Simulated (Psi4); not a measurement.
# CH4Sb (SMILES [CH3][SbH]): U-wB97X-D/def2-TZVPD (core potential, sweep point 7)

Aim: the vertical ionisation energy of CH4Sb at U-wB97X-D/def2-TZVPD (core potential, sweep point 7), from 2 runs. 

Program for the calculation: Psi4 1.11.

4 further runs of the same task are left out: 4 set aside as unsound or not needed.

### 1 The molecule

The species is CH4Sb (6 atoms), meant as a doublet with charge 0. SMILES: `[CH3][SbH]`. The shape is that of a PBE0-D4/def2-TZVP optimisation.

Bond lengths: C1–Sb2 2.162 Å, C1–H3 1.090 Å, C1–H4 1.089 Å, C1–H5 1.090 Å, Sb2–H6 1.716 Å. Angles: C1–Sb2–H6 92.8°, Sb2–C1–H3 109.9°, Sb2–C1–H4 109.1°, Sb2–C1–H5 109.9°, H3–C1–H4 109.4°, H3–C1–H5 109.1°, H4–C1–H5 109.5°.

### 2 The energy at U-wB97X-D/def2-TZVPD (core potential, sweep point 7)

Input file calc.inp:

```
memory 1600 MB

molecule {
  0 2
  C     -0.222200    -0.364200    -0.463900
  Sb     0.247900     0.031100     1.609100
  H     -0.906500     0.396400    -0.840600
  H     -0.691100    -1.344500    -0.542000
  H      0.690200    -0.349600    -1.060500
  H      0.924000     1.566800     1.251600
  units angstrom
  symmetry c1
}

set {
  basis                def2-TZVPD
  reference            uks
  puream               true
  scf_type             pk
  dft_radial_points    150
  dft_spherical_points 974
  maxiter              150
}

E, wfn = energy('wb97x-d', return_wfn=True)
```

Launch:

```bash
$ psi4 calc.inp calc.out -n 1
```

calc.out:

```text
[...]
    !!!  WARNING: ECP capability is in beta. Please check occupations closely.  !!!
[...]
  Running in c1 symmetry.
[...]
  Nuclear repulsion =   65.498277813028523
[...]
  Multiplicity = 2
[...]
  Nalpha       = 17
  Nbeta        = 16
[...]
    Number of basis functions: 129
[...]
   @UKS iter   1:  -280.44992814600062   -1.58025e+00   6.78921e-03 ADIIS/DIIS
[...]
   @UKS iter   9:  -280.80982698235357   -3.78805e-08   4.12333e-07 DIIS
[...]
   @S^2 Observed:                7.524682752E-01
[...]
    Orbital Energies [Eh]
    ---------------------
    Alpha Occupied:
       1A    -10.284151     2A     -5.816985     3A     -4.041650
       4A     -4.038951     5A     -4.035049     6A     -1.384440
       7A     -1.383645     8A     -1.380900     9A     -1.380208
      10A     -1.377869    11A     -0.798300    12A     -0.628522
      13A     -0.498133    14A     -0.497214    15A     -0.395863
      16A     -0.344394    17A     -0.275928
    Alpha Virtual:
      18A      0.044830    19A      0.062812    20A      0.087989
      21A      0.119015    22A      0.122013    23A      0.133246
      24A      0.140583    25A      0.146101    26A      0.156500
[...]
  @UKS Final Energy:  -280.80982698235357
   => Energetics <=
    Nuclear Repulsion Energy =             65.4982778130285226
    One-Electron Energy =                -603.8981763783398264
    Two-Electron Energy =                 275.6039387971111978
    DFT Exchange-Correlation Energy =     -18.0123740620941319
    Empirical Dispersion Energy =          -0.0014931520592998
    VV10 Nonlocal Energy =                  0.0000000000000000
    Total Energy =                       -280.8098269823535702
[...]
 Multipole Moments:
 ------------------------------------------------------------------------------------
     Multipole            Electronic (a.u.)      Nuclear  (a.u.)        Total (a.u.)
 ------------------------------------------------------------------------------------
 L = 1.  Multiply by 2.5417464519 to convert [e a0] to [Debye]
 Dipole X            :          4.0634615           -4.1561181           -0.0926566
 Dipole Y            :          1.9900480           -2.1147617           -0.1247138
 Dipole Z            :         22.8430059          -23.0894279           -0.2464220
 Magnitude           :                                                    0.2913118
[...]
```

It took 74 s on 1 thread of AMD EPYC 7R43 (Zen 3), shared host; peak memory 1.2 GiB.

### 3 The singlet cation at the same level

Input file ch4sb.in:

```
memory 1600 mb

molecule {
  1 1
  C     -0.222200    -0.364200    -0.463900
  Sb     0.247900     0.031100     1.609100
  H     -0.906500     0.396400    -0.840600
  H     -0.691100    -1.344500    -0.542000
  H      0.690200    -0.349600    -1.060500
  H      0.924000     1.566800     1.251600
  symmetry c1
}

set {
  basis                def2-TZVPD
  puream               true
  scf_type             pk
  dft_radial_points    150
  dft_spherical_points 974
}

energy('wb97x-d')
```

Launch:

```bash
$ psi4 ch4sb.in ch4sb.out -n 1
```

ch4sb.out:

```text
[...]
    !!!  WARNING: ECP capability is in beta. Please check occupations closely.  !!!
[...]
  Running in c1 symmetry.
[...]
  Nuclear repulsion =   65.498277813028523
[...]
  Multiplicity = 1
[...]
  Nalpha       = 16
  Nbeta        = 16
[...]
    Number of basis functions: 129
[...]
   @RKS iter   1:  -280.28500778220518   -1.41533e+00   5.77180e-03 DIIS/ADIIS
[...]
   @RKS iter   8:  -280.51603321227412   -2.67343e-07   8.33913e-07 DIIS
[...]
    Orbital Energies [Eh]
    ---------------------
    Doubly Occupied:
       1A    -10.496074     2A     -6.106968     3A     -4.341633
       4A     -4.323941     5A     -4.319755     6A     -1.681774
       7A     -1.677125     8A     -1.673531     9A     -1.661072
      10A     -1.658593    11A     -1.011922    12A     -0.867180
      13A     -0.702155    14A     -0.699686    15A     -0.626761
      16A     -0.578821
[...]
  @RKS Final Energy:  -280.51603321227412
   => Energetics <=
    Nuclear Repulsion Energy =             65.4982778130285226
    One-Electron Energy =                -595.3049263896214143
    Two-Electron Energy =                 267.1762349303856467
    DFT Exchange-Correlation Energy =     -17.8841264140075147
    Empirical Dispersion Energy =          -0.0014931520592998
    VV10 Nonlocal Energy =                  0.0000000000000000
    Total Energy =                       -280.5160332122741238
[...]
 Multipole Moments:
 ------------------------------------------------------------------------------------
     Multipole            Electronic (a.u.)      Nuclear  (a.u.)        Total (a.u.)
 ------------------------------------------------------------------------------------
 L = 1.  Multiply by 2.5417464519 to convert [e a0] to [Debye]
 Dipole X            :          4.0934942           -4.1561181           -0.0626239
 Dipole Y            :          2.1211883           -2.1147617            0.0064265
 Dipole Z            :         22.6095889          -23.0894279           -0.4798390
 Magnitude           :                                                    0.4839509
[...]
```

Wall time 44 s (1 thread of AMD EPYC 7R43 (Zen 3), shared host); peak memory 1.2 GiB.

### 4 What came out

At U-wB97X-D/def2-TZVPD (core potential, sweep point 7):

```
                                          quantity          value
                       doublet CH4Sb: total energy  -280.80983 Eh
                      doublet CH4Sb: dipole moment         0.74 D
 doublet CH4Sb: HOMO energy (highest over α and β)       -7.51 eV
  doublet CH4Sb: LUMO energy (lowest over α and β)       -1.43 eV
                  doublet CH4Sb: dispersion energy   -3.92 kJ/mol
                               doublet CH4Sb: ⟨S²⟩          0.752
                      singlet cation: total energy  -280.51603 Eh
                       singlet cation: HOMO energy      -15.75 eV
                       singlet cation: LUMO energy       -8.53 eV
                     singlet cation: HOMO–LUMO gap        7.22 eV
                 singlet cation: dispersion energy   -3.92 kJ/mol
vertical ionisation energy (to the singlet cation)       7.995 eV
```

In words: The vertical ionisation energy comes to 7.99 eV (771 kJ/mol). Only the singlet of the ionised species was computed; a triplet could lie lower.
